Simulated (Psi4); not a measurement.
**TPSSh/def2-TZVPP (core potential) run of PbSe (SMILES [Se][Pb])**

Aim: the energy change on altering one bond length of PbSe at TPSSh/def2-TZVPP (core potential), from 2 runs. 

Program for the calculation: Psi4 1.11.

1 further run of the same task is left out (set aside as unsound or not needed).

## 1. The molecule

PbSe has 2 atoms, charge 0, and is taken as a singlet. SMILES: `[Se][Pb]`. Geometry: relaxed at PBE0-D4/def2-TZVP.

Bond lengths: Se1–Pb2 2.402 Å.

## 2. A single-point energy at TPSSh/def2-TZVPP (core potential)

pbse.json

```json
{
  "schema_name": "qcschema_input",
  "schema_version": 1,
  "molecule": {
    "schema_name": "qcschema_molecule",
    "schema_version": 2,
    "symbols": ["Se", "Pb"],
    "geometry": [0.0, 0.0, -0.00941084, 0.0, 0.0, 4.52999477],
    "molecular_charge": 0,
    "molecular_multiplicity": 1,
    "fix_symmetry": "c1"
  },
  "driver": "energy",
  "model": {
    "method": "tpssh",
    "basis": "def2-TZVPP"
  },
  "keywords": {
    "puream": true,
    "e_convergence": 1e-09,
    "d_convergence": 1e-08,
    "scf_type": "pk",
    "dft_radial_points": 99,
    "dft_spherical_points": 590,
    "scf_properties": ["WIBERG_LOWDIN_INDICES", "MULLIKEN_CHARGES", "DIPOLE"]
  }
}
```

The run is started by

```console
psi4 --qcschema pbse.json -n 1 --memory 1600MB
```

stdout:

```text
[...]
    !!!  WARNING: ECP capability is in beta. Please check occupations closely.  !!!
[...]
  Running in c1 symmetry.
[...]
  Nuclear repulsion =  164.779282633877699
[...]
  Multiplicity = 1
[...]
  Nalpha       = 28
  Nbeta        = 28
[...]
    Number of basis functions: 98
[...]
 WARNING: Atomic UHF is not converging! Try casting from a smaller basis or call Rob at CCMST.
   -------------------------
[...]
   @RKS iter   1: -2593.26243331709247   -2.64086e+00   2.37073e-02 DIIS/ADIIS
[...]
   @RKS iter  14: -2594.35797431417586   -5.45697e-12   1.39909e-09 DIIS
[...]
    Orbital Energies [Eh]
    ---------------------
    Doubly Occupied:
       1A   -453.567481     2A    -57.821296     3A    -51.843243
       4A    -51.843164     5A    -51.843164     6A     -7.707536
       7A     -5.641224     8A     -5.640429     9A     -5.640429
      10A     -5.452720    11A     -3.302518    12A     -3.302518
      13A     -3.293275    14A     -2.004197    15A     -2.003452
      16A     -2.003452    17A     -2.002659    18A     -2.002658
      19A     -0.835660    20A     -0.835659    21A     -0.835174
      22A     -0.828079    23A     -0.828079    24A     -0.622549
      25A     -0.458385    26A     -0.239734    27A     -0.229488
      28A     -0.229488
[...]
  @RKS Final Energy: -2594.35797431417586
   => Energetics <=
    Nuclear Repulsion Energy =            164.7792826338776990
    One-Electron Energy =               -4009.5195413201772681
    Two-Electron Energy =                1343.4053354134712208
    DFT Exchange-Correlation Energy =     -93.0230510413477418
    Empirical Dispersion Energy =           0.0000000000000000
    VV10 Nonlocal Energy =                  0.0000000000000000
    Total Energy =                      -2594.3579743141758627
[...]
 Multipole Moments:
 ------------------------------------------------------------------------------------
     Multipole            Electronic (a.u.)      Nuclear  (a.u.)        Total (a.u.)
 ------------------------------------------------------------------------------------
 L = 1.  Multiply by 2.5417464519 to convert [e a0] to [Debye]
 Dipole X            :         -0.0000001            0.0000000           -0.0000001
 Dipole Y            :          0.0000000            0.0000000            0.0000000
 Dipole Z            :         85.2830716          -83.7743233            1.5087483
 Magnitude           :                                                    1.5087483
[...]
  Mulliken Charges: (a.u.)
   Center  Symbol    Alpha    Beta     Spin     Total
       1    SE    17.24662 17.24662  0.00000 -0.49324
       2    PB    10.75338 10.75338  0.00000  0.49324
   Total alpha = 28.00000, Total beta = 28.00000, Total charge = -0.00000
  Wiberg Bond Indices using Orthogonal Lowdin Orbitals:
[...]
```

The result, in JSON:

```text
{
 "driver": "energy",
 "model": {
  "method": "tpssh",
  "basis": "def2-TZVPP"
 },
 "success": true,
 "return_result": -2594.357974314176,
 "properties": {
  "calcinfo_nbasis": 98,
  "calcinfo_nmo": 98,
  "calcinfo_nalpha": 28,
  "calcinfo_nbeta": 28,
  "calcinfo_natom": 2,
  "nuclear_repulsion_energy": 164.7792826338777,
  "return_energy": -2594.357974314176,
  "scf_one_electron_energy": -4009.5195413201773,
  "scf_two_electron_energy": 1343.4053354134712,
  "scf_xc_energy": -93.02305104134774,
  "scf_dipole_moment": [-5.5109157677118185e-08, 2.8526181182482216e-09, 1.5087483324036128],
  "scf_total_energy": -2594.357974314176,
  "scf_iterations": 14
 }
}
```

Wall time 24 s (1 thread of AMD EPYC 7R43 (Zen 3), shared host); peak memory 0.72 GiB.

## 3. The distorted shape, same level

job.in

```
memory 1600 MB

molecule mol {
  Se     0.00000000     0.00000000    -0.69037365
  Pb     0.00000000     0.00000000     4.52999477
  units bohr
  symmetry c1
  no_reorient
  no_com
}

set globals {
  basis def2-TZVPP
  puream true
  e_convergence 1e-09
  d_convergence 1e-08
  scf_type pk
  dft_radial_points 99
  dft_spherical_points 590
}

energy("tpssh")
```

The run is started by

```console
psi4 job.in job.out -n 1
```

job.out:

```text
[...]
    !!!  WARNING: ECP capability is in beta. Please check occupations closely.  !!!
[...]
  Running in c1 symmetry.
[...]
  Nuclear repulsion =  143.284906317014304
[...]
  Multiplicity = 1
[...]
  Nalpha       = 28
  Nbeta        = 28
[...]
    Number of basis functions: 98
[...]
 WARNING: Atomic UHF is not converging! Try casting from a smaller basis or call Rob at CCMST.
   -------------------------
[...]
   @RKS iter   1: -2593.24470255796587   -2.66007e+00   2.34560e-02 DIIS/ADIIS
[...]
   @RKS iter  16: -2594.33262814973295   -7.73070e-12   5.97938e-09 DIIS
[...]
    Orbital Energies [Eh]
    ---------------------
    Doubly Occupied:
       1A   -453.563743     2A    -57.816209     3A    -51.838685
       4A    -51.838051     5A    -51.838051     6A     -7.701342
       7A     -5.635629     8A     -5.633839     9A     -5.633839
      10A     -5.470539    11A     -3.320082    12A     -3.320082
      13A     -3.310992    14A     -1.997783    15A     -1.997163
      16A     -1.997163    17A     -1.995719    18A     -1.995716
      19A     -0.852619    20A     -0.852619    21A     -0.843879
      22A     -0.843879    23A     -0.843037    24A     -0.593677
      25A     -0.478385    26A     -0.234782    27A     -0.208526
      28A     -0.208526
[...]
  @RKS Final Energy: -2594.33262814973295
   => Energetics <=
    Nuclear Repulsion Energy =            143.2849063170143040
    One-Electron Energy =               -3966.5174745903605071
    Two-Electron Energy =                1321.8464725894530147
    DFT Exchange-Correlation Energy =     -92.9465324658397520
    Empirical Dispersion Energy =           0.0000000000000000
    VV10 Nonlocal Energy =                  0.0000000000000000
    Total Energy =                      -2594.3326281497334094
[...]
 Multipole Moments:
 ------------------------------------------------------------------------------------
     Multipole            Electronic (a.u.)      Nuclear  (a.u.)        Total (a.u.)
 ------------------------------------------------------------------------------------
 L = 1.  Multiply by 2.5417464519 to convert [e a0] to [Debye]
 Dipole X            :          0.0000000            0.0000000            0.0000000
 Dipole Y            :          0.0000001            0.0000000            0.0000001
 Dipole Z            :        -74.0877803           76.1871808            2.0994005
 Magnitude           :                                                    2.0994005
[...]
```

It took 32 s on 1 thread of AMD EPYC 7R43 (Zen 3), shared host; peak memory 0.72 GiB.

## 4. Results

At TPSSh/def2-TZVPP (core potential):

| quantity | value |
| --- | --- |
| first shape: total energy | -2594.35797 Eh |
| first shape: dipole moment | 3.83 D |
| first shape: HOMO energy | -6.24 eV |
| first shape: LUMO energy | -2.77 eV |
| first shape: HOMO–LUMO gap | 3.47 eV |
| distorted shape: total energy | -2594.33263 Eh |
| distorted shape: dipole moment | 5.34 D |
| distorted shape: HOMO energy | -5.67 eV |
| distorted shape: LUMO energy | -3.32 eV |
| distorted shape: HOMO–LUMO gap | 2.35 eV |
| energy change with the Se1–Pb2 bond stretched from 2.402 to 2.763 Å | 0.690 eV |

What this shows: With the Se1–Pb2 bond stretched from 2.402 to 2.763 Å the energy rises by 0.69 eV (15.9 kcal/mol). The first shape isn't relaxed at this level, so the change isn't measured from a minimum.
